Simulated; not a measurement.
# Co3F: a trial structure relaxed, part 2 of 3

Where does Co3F go from the start given, Li3N type (P6/mmm, No. 191)?

DFT PBE, scalar-relativistic, plane waves, PAW. The steps go on from the part before.

**4. The relaxation (candidate A)**

input.yaml reads:

```yaml
crystal:
  lattice:
    - [4.0610795882, 0.0, 0.0]
    - [-2.0305397941, 3.5169980902, 0.0]
    - [0.0, 0.0, 3.8450746086]
  atoms:
    - { symbol: Co, position: [0.0, 0.0, 0.5], spin: 2.07 }
    - { symbol: Co, position: [0.3333333333, 0.6666666667, 0.0], spin: 2.07 }
    - { symbol: Co, position: [0.6666666667, 0.3333333333, 0.0], spin: 2.07 }
    - { symbol: F, position: [0.0, 0.0, 0.0] }
basis:
  ecutwfc: 420
kpoints:
  mp_grid: { grid: [12, 12, 12] }
hamiltonian:
  xc: pbe
scf:
  occupations: { method: gaussian, width: 0.1 }
output:
  forces: true
  stress: true
  eigenvalues: true
  populations: true
magnetization:
  spin_polarized: true
relax:
  adjacent_minimum: "off"
  f_tol: 0.01
  max_steps: 80
  cell: { stress_tol: 0.05 }
```

Run with:

```
> dft run input.yaml --threads 1 --pin off --max-ram 2560MiB --backend cpu --events-out ev --progress --plain --runs-dir out
```

Output:

```text
Warning: RAYON_NUM_THREADS=1 ignored (pool sized by the plan → 1); use --threads N
Engine: dft, x86_64-unknown-linux-gnu
Pseudopotentials: kind: paw
Pseudopotential: Co, paw, valence charge 17, recommended cutoff 420 eV (normal), Co.paw
Pseudopotential: F, paw, valence charge 7, recommended cutoff 420 eV (normal), F.paw
Functional definition: PBE
  parameter kappa = 0.804
  parameter beta = 0.06672455060314922
  exchange = pbe_x(kappa = kappa, mu = beta*pi^2/3)
  correlation = pbe_c(beta = beta)
Crystal: 4 atoms, lattice volume = 54.918 Å³
Basis set: ecut = 420 eV, 1117 PW (Γ), exchange–correlation on 60×60×54 points (8 copies of the dense FFT grid, shifted against one another)
Bands: 39, of which v1, the nominal top of the filled ones, is band 29 counted from 1 (28 counted from 0)
Symmetry: 24 space group operations
Space group: P6/mmm (ITA 191), of the structure as read, at distance tolerance 3.8e-5 Å
Magnetic group: BNS 191.233 (UNI 1463), of the structure as read, at distance tolerance 3.8e-5 Å
k-points: 133 of 1728
Non-local potential: Co, projectors of the file, l = 0: 3, l = 1: 2, l = 2: 3, l = 3: 1
Non-local potential: F, projectors of the file, l = 0: 2, l = 1: 2, l = 2: 1
PAW form: soft (Blöchl's): semilocal exchange-correlation on the pseudo side does not see the compensation charge
PAW one-centre angular grid: Co, 590 points (default); XC on 64 Gauss nodes
PAW one-centre angular grid: F, 110 points (default); XC on 64 Gauss nodes
Initial density: superposition of atomic densities (chi_scale 0.1, normalization cell, long waves kept (reshape's long-wave potential 0.07 eV rms))
Starting moments: Σ|m| = 6.21 μB on 3 of 4 sites
Initial wavefunctions: pseudopotential atomic-orbital guess
Functional: x = pbe(κ = 0.804, μ = 0.2195149727645171), c = pbe(β = 0.06672455060314922)
SCF iter   1: F=—  HF=-16189.204962 eV  |F-HF|=—  |Δ(HF+E_count)|=         —  Δρ=2.39e-1 (↑2.17e-1 ↓2.39e-1)  dr2=1.14e2  dr2_m=3.07e-1  M=4.976 μB ∫|m|=5.193 μB  β_m=0.30  ethr=3.10e-3  ⟨swp⟩=5.5  Hψ=35771  notcnv=0  defer=5
Mixer restart at iter 1: flushing history
preconditioner: auto → Kerker (q_TF=auto, 2.753 Å⁻¹)  [metal: Δε(μ)=0.001 eV  Ē_g=8.168 eV  σ=0.100 eV  W_gap=0.01  n_scr=20 (ndim 8)  ℏωp=29.2 eV  f_vac=0.000  D(μ)=9.76/eV (n_scr^D=162)]
spin=Collinear: Kerker preconditioning applied to the charge; magnetization (m = ρ↑ − ρ↓) channel mixes plain (no charge-response kernel on spin).
SCF iter   2: F=—  HF=-16181.361058 eV  |F-HF|=—  |Δ(HF+E_count)|=    7.84e0  Δρ=4.53e-2 (↑3.95e-2 ↓4.53e-2)  dr2=4.49e0  dr2_m=2.22e-1  M=5.725 μB ∫|m|=6.011 μB  β_m=0.32  ethr=3.10e-3  ⟨swp⟩=4.0  Hψ=30070  notcnv=0  defer=591
SCF iter   3: F=—  HF=-16181.352461 eV  |F-HF|=—  |Δ(HF+E_count)|=   8.60e-3  Δρ=3.28e-2 (↑3.23e-2 ↓3.28e-2)  dr2=2.41e0  dr2_m=1.12e-1  M=5.693 μB ∫|m|=6.036 μB  β_m=0.63  ethr=3.10e-3  ⟨swp⟩=2.1  Hψ=14302  notcnv=0  defer=574
SCF iter   4: F=—  HF=-16181.141354 eV  |F-HF|=—  |Δ(HF+E_count)|=   2.11e-1  Δρ=2.89e-2 (↑2.42e-2 ↓2.89e-2)  dr2=6.90e-1  dr2_m=1.81e-2  M=5.648 μB ∫|m|=6.149 μB  β_m=0.54  ethr=3.10e-3  ⟨swp⟩=2.9  Hψ=19916  notcnv=0  defer=572
SCF iter   5: F=—  HF=-16181.089598 eV  |F-HF|=—  |Δ(HF+E_count)|=   5.18e-2  Δρ=1.40e-2 (↑6.81e-3 ↓1.40e-2)  dr2=8.58e-2  dr2_m=1.93e-2  M=5.637 μB ∫|m|=6.145 μB  β_m=0.77  ethr=1.19e-3  ⟨swp⟩=2.1  Hψ=17678  notcnv=0  defer=587
SCF iter   6: F=—  HF=-16181.170593 eV  |F-HF|=—  |Δ(HF+E_count)|=         —  Δρ=1.52e-2 (↑2.57e-3 ↓1.52e-2)  dr2=1.11e-1  dr2_m=3.29e-2  M=5.677 μB ∫|m|=6.179 μB  β_m=0.77  ethr=1.48e-4  ⟨swp⟩=2.0  Hψ=21009  notcnv=0  defer=586
Mixer restart at iter 6: flushing history
SCF iter   7: F=—  HF=-16181.176691 eV  |F-HF|=—  |Δ(HF+E_count)|=   6.10e-3  Δρ=1.24e-2 (↑8.69e-3 ↓1.24e-2)  dr2=1.18e-1  dr2_m=2.74e-3  M=5.674 μB ∫|m|=6.180 μB  β_m=0.61  ethr=1.48e-4  ⟨swp⟩=2.0  Hψ=19691  notcnv=0  defer=587
SCF iter   8: F=—  HF=-16181.168190 eV  |F-HF|=—  |Δ(HF+E_count)|=   8.50e-3  Δρ=3.87e-3 (↑9.19e-4 ↓3.87e-3)  dr2=1.06e-2  dr2_m=1.83e-3  M=5.672 μB ∫|m|=6.177 μB  β_m=0.66  ethr=1.48e-4  ⟨swp⟩=2.0  Hψ=21140  notcnv=0  defer=588
SCF iter   9: F=—  HF=-16181.167543 eV  |F-HF|=—  |Δ(HF+E_count)|=   6.47e-4  Δρ=3.02e-3 (↑6.37e-4 ↓3.02e-3)  dr2=4.12e-3  dr2_m=8.86e-4  M=5.672 μB ∫|m|=6.177 μB  β_m=0.83  ethr=1.82e-5  ⟨swp⟩=2.0  Hψ=12592  notcnv=0  defer=588
SCF iter  10: F=—  HF=-16181.168771 eV  |F-HF|=—  |Δ(HF+E_count)|=   1.23e-3  Δρ=2.05e-3 (↑1.22e-3 ↓2.05e-3)  dr2=3.51e-3  dr2_m=1.86e-4  M=5.669 μB ∫|m|=6.174 μB  β_m=0.67  ethr=7.10e-6  ⟨swp⟩=2.0  Hψ=13975  notcnv=0  defer=588
SCF iter  11: F=—  HF=-16181.168338 eV  |F-HF|=—  |Δ(HF+E_count)|=   4.32e-4  Δρ=6.26e-4 (↑2.75e-4 ↓6.26e-4)  dr2=1.17e-4  dr2_m=7.60e-5  M=5.670 μB ∫|m|=6.175 μB  β_m=0.83  ethr=6.05e-6  ⟨swp⟩=2.0  Hψ=14378  notcnv=0  defer=588
SCF iter  12: F=—  HF=-16181.168429 eV  |F-HF|=—  |Δ(HF+E_count)|=   9.02e-5  Δρ=8.12e-4 (↑2.85e-4 ↓8.12e-4)  dr2=3.38e-4  dr2_m=6.24e-5  M=5.669 μB ∫|m|=6.173 μB  β_m=0.83  ethr=2.02e-7  ⟨swp⟩=2.0  Hψ=18024  notcnv=0  defer=588
SCF iter  13: F=—  HF=-16181.168428 eV  |F-HF|=—  |Δ(HF+E_count)|=   7.59e-7  Δρ=4.48e-4 (↑1.33e-4 ↓4.48e-4)  dr2=1.24e-4  dr2_m=1.59e-5  M=5.670 μB ∫|m|=6.173 μB  β_m=0.81  ethr=2.02e-7  ⟨swp⟩=2.0  Hψ=17614  notcnv=0  defer=588
SCF iter  14: F=—  HF=-16181.168422 eV  |F-HF|=—  |Δ(HF+E_count)|=   5.57e-6  Δρ=4.17e-5 (↑4.17e-5 ↓4.02e-5)  dr2=2.30e-6  dr2_m=4.92e-8  M=5.670 μB ∫|m|=6.173 μB  β_m=0.90  ethr=2.02e-7  ⟨swp⟩=1.8  Hψ=11484  notcnv=0  defer=588
SCF iter  15: F=—  HF=-16181.168023 eV  |F-HF|=—  |Δ(HF+E_count)|=   3.99e-4  Δρ=2.10e-5 (↑1.89e-5 ↓2.10e-5)  dr2=2.83e-7  dr2_m=4.95e-8  M=5.670 μB ∫|m|=6.173 μB  β_m=0.91  ethr=3.96e-9  ⟨swp⟩=2.9  Hψ=18079  notcnv=0  defer=588
SCF iter  16: F=—  HF=-16181.168023 eV  |F-HF|=—  |Δ(HF+E_count)|=   1.48e-7  Δρ=1.17e-5 (↑6.79e-6 ↓1.17e-5)  dr2=7.48e-8  dr2_m=1.08e-8  M=5.670 μB ∫|m|=6.173 μB  β_m=0.95  ethr=4.88e-10  ⟨swp⟩=2.0  Hψ=15161  notcnv=0  defer=588
SCF iter  17: F=-16181.168023 eV  HF=-16181.168023 eV  |F-HF|=4.21e-8  |Δ(HF+E_count)|=   2.47e-8  Δρ=8.32e-6 (↑3.37e-6 ↓8.32e-6)  dr2=4.79e-8  dr2_m=4.56e-9  M=5.670 μB ∫|m|=6.173 μB  ethr=1.29e-10  ⟨swp⟩=8.3  Hψ=40604  notcnv=0
SCF 1 converged in 17 iterations: F = -16181.168023 eV  dr2 = 4.79e-8
relax step   1: F+E_penalty+E_count = -16181.16802315 eV  Δ(F+E_penalty+E_count) = +0.000e0 eV  max|allowed force component| = 6.881e-17 eV/Å  Δτ_max = 0.0000 Å  P = +0.154 GPa  Ω = 54.918 Å³  (17 SCF iters, dr2 threshold 1.00e-7 eV, accepted)
[... 18 lines left out ...]
relax step   2: F+E_penalty+E_count = -16181.16802797 eV  Δ(F+E_penalty+E_count) = -4.826e-6 eV  max|allowed force component| = 5.551e-17 eV/Å  Δτ_max = 0.0000 Å  P = +0.065 GPa  Ω = 54.966 Å³  energy of the carried Pulay correction = -9.791e-5 eV  (11 SCF iters, dr2 threshold 2.29e-7 eV, accepted)
[... 15 lines left out ...]
relax step   3: F+E_penalty+E_count = -16181.16807363 eV  Δ(F+E_penalty+E_count) = -4.566e-5 eV  max|allowed force component| = 6.939e-17 eV/Å  Δτ_max = 0.0000 Å  P = +0.031 GPa  Ω = 54.983 Å³  energy of the carried Pulay correction = -1.401e-4 eV  (11 SCF iters, dr2 threshold 7.66e-8 eV, accepted)
[... 12 lines left out ...]
relax step   4: F+E_penalty+E_count = -16181.16803153 eV  Δ(F+E_penalty+E_count) = +4.210e-5 eV  max|allowed force component| = 1.850e-17 eV/Å  Δτ_max = 0.0000 Å  P = -0.010 GPa  Ω = 55.006 Å³  energy of the carried Pulay correction = -1.854e-4 eV  (8 SCF iters, dr2 threshold 9.76e-9 eV, accepted)
[... 14 lines left out ...]
relax step   5: F+E_penalty+E_count = -16181.16823182 eV  Δ(F+E_penalty+E_count) = -2.003e-4 eV  max|allowed force component| = 1.966e-17 eV/Å  Δτ_max = 0.0000 Å  P = -0.004 GPa  Ω = 55.006 Å³  stress off target by 1.48e-2 GPa  SCF on the basis re-selected at this cell (its energy is not comparable with the rows above)  (10 SCF iters)
basis re-selected at this cell: Δ(F+E_penalty+E_count) = -2.003e-4 eV, ΔP = +0.006 GPa vs the last step (what re-selecting the basis moved, of the pressure what is left beyond the Pulay correction that the steps carried, after the strain that the cell walked since its last selection, with what the two solves' SCF thresholds leave and, on support functions, any second-order correction that the steps lacked; it is no measure of the basis error at this ecutwfc). This SCF's stress stands 1.48e-2 GPa from its target on what of the cell is left free (relax.cell.stress_tol is 5.00e-2 GPa) and its largest allowed force component is 1.97e-17 eV/Å (relax.f_tol is 1.00e-2 eV/Å): within both
SCF converged after 10 iterations
Magnetization: 5.6730 μB (31.8365 up, 26.1635 down)
Absolute magnetization: 6.1782 μB (∫|ρ↑−ρ↓|, with the PAW one-centre terms)
Spin contamination: 0.1354 ħ² per cell (⟨S²⟩ above its minimum at these occupations)
Per-site moments (μB) at R_I (Å): [(1.8221227449638306, 0.7918746220277411), (1.9206148684580895, 0.9686646876323165), (1.9206148684580895, 0.9686646876323165), (0.05336405623437076, 0.7918746220277411)]
Free energy (F): -16181.168232 eV
Harris-Foulkes:  -16181.168232 eV  (|F-HF|=3.64e-12)
Internal energy: -16181.132277 eV  (E = F + TS)
E sigma→0 (E₀):  -16181.150254 eV
Entropy (-TS):   -0.035955 eV (-8.989 meV/atom)
Fermi energy:    11.703388 eV
--- Per-component energies (eV) ---
  E_band       = -1095.979912
  E_kinetic    = 1555.026849
  E_local      = -11288.454095  (includes V_loc(G=0)·N_el)
  E_nonlocal   = 1466.568908
  E_hartree    = 4718.141434
  E_xc         = -546.447195
  E_vxc        = -703.868748  (∫ρ·V_xc dr)
  E_paw        = -4763.562683  (= ΣΔE_a)
  E_vpaw       = -1561.537996  (= ΣTr[D̂ρ^β])
  E_aug_tail   = 0.002252  (compensation charges beyond the density's cutoff)
  E_ewald      = -7322.407746
  E_smearing   = -0.035955  (= −TS)
  E_closure    = 0.000000  (closes the sum)
  Σ components = -16181.168232   (vs F -16181.168232, Δ=0.00e0)
--- Forces (eV/Å), atoms counted from 1 ---
  atom   1  Co     0.00000000    -0.00000000     0.00000000
  atom   2  Co     0.00000000     0.00000000     0.00000000
  atom   3  Co     0.00000000    -0.00000000     0.00000000
  atom   4  F     -0.00000000    -0.00000000     0.00000000
  max |Σ_I F_I| component: 4.63e-18 eV/Å
--- Stress (GPa, compression-positive) ---
        0.000978      -0.000000       0.000000
       -0.000000       0.000978      -0.000000
        0.000000      -0.000000      -0.014805
  P = ⅓ Tr σ = -0.0043 GPa (-0.043 kbar)
--- Band table (eV; the first three rows and the last of 266) ---
  k-point 0 ↑: bands = ["-84.5177", "-84.4604", "-84.2783", "-47.9369", "-47.9278", "-47.9278", "-47.7253", "-47.7253", "-47.7248", "-47.6802", "-47.4172", "-47.4172", "-14.8725", "3.2364", "3.3014", "3.3014", "6.0746", "8.4194", "8.7241", "8.7241", "8.8150", "8.8150", "9.1167", "9.1167", "9.5661", "9.5661", "9.7093", "9.8195", "10.0977", "10.0977", "10.2730", "10.2730", "16.1625", "17.4773", "17.4773", "17.6082", "19.6973", "19.6973", "20.0293"]
[... 3 lines left out ...]
--- Relaxed structure (4 steps of the walk, 4 accepted, 1 SCFs on fresh bases) ---
  F+E_penalty+E_count = -16181.16823182 eV   max|allowed force component| = 1.966e-17 eV/Å   (the final SCF, on the basis selected at the relaxed cell)
  cell:  # Å, volume = 55.0064 Å³
    - [4.067336859338202, -6.858901987352027e-34, -1.234602357723365e-33]
    - [-2.033668429669101, 3.522417045935697, 4.0949985473284684e-21]
    - [-1.1689350268273743e-33, 4.476992745751612e-21, 3.83939210680117]
  atoms:
    - { symbol: Co, position: [5.209790962844378e-35, 3.3101920919155616e-35, 0.5000000000000001] }
    - { symbol: Co, position: [0.3333333333333333, 0.6666666666666667, 9.892960456520372e-35] }
    - { symbol: Co, position: [0.6666666666666667, 0.3333333333333333, -9.892960456520372e-35] }
    - { symbol: F, position: [5.644883880792757e-35, 1.212149131066751e-35, -1.304381078143647e-37] }
--- Löwdin populations: 4 sites ---
  site symbol       q [e]    m [muB]
     0     Co     16.5554     1.9087
     1     Co     16.6913     1.9339
     2     Co     16.6913     1.9339
     3      F      7.5469     0.0800
  spilling = 0.008880 (of n_electrons = 58.000000)
```

It took 1.9 min on 1 thread of Intel Xeon 6975P-C (Granite Rapids), shared host; peak memory 0.71 GiB.

The steps of the relaxation:

| step | energy from step 1 (eV/cell) | largest force component (eV/Å) | pressure (GPa) | volume (Å³) |
| --- | --- | --- | --- | --- |
| 1 | 0.0000 | 0.0000 | 0.15 | 54.92 |
| 2 | 0.0000 | 0.0000 | 0.07 | 54.97 |
| 3 | -0.0001 | 0.0000 | 0.03 | 54.98 |
| 4 | 0.0000 | 0.0000 | -0.01 | 55.01 |
| 5 | -0.0002 | 0.0000 | 0.00 | 55.01 |

Step 1 is the start. Step 5 repeats the geometry before it on a plane-wave basis chosen anew for that cell, so its energy need not be comparable with the rows above.

|  | before | after | change |
| --- | --- | --- | --- |
| a (Å) | 4.061 | 4.067 | +0.2 % |
| b (Å) | 4.061 | 4.067 | +0.2 % |
| c (Å) | 3.845 | 3.839 | -0.1 % |
| volume (Å³/atom) | 13.73 | 13.75 | +0.2 % |
| shortest distance (Å) | 1.923 | 1.920 | -0.1 % |
| space group (0.01 Å) | P6/mmm | P6/mmm | same |

Forces and stress were held to the start's 24 operations: a distortion of lower symmetry was not tested.

By site:

```tsv
atom	moment in the atom's sphere (μB)	Löwdin electrons
Co1	1.82	16.56
Co2	1.92	16.69
Co3	1.92	16.69
F4	0.05	7.55
```

The Löwdin counts miss 0.52 of the 58 electrons, which the atomic orbitals do not span, so they are no charges.

(Continued in part 3 of 3.)
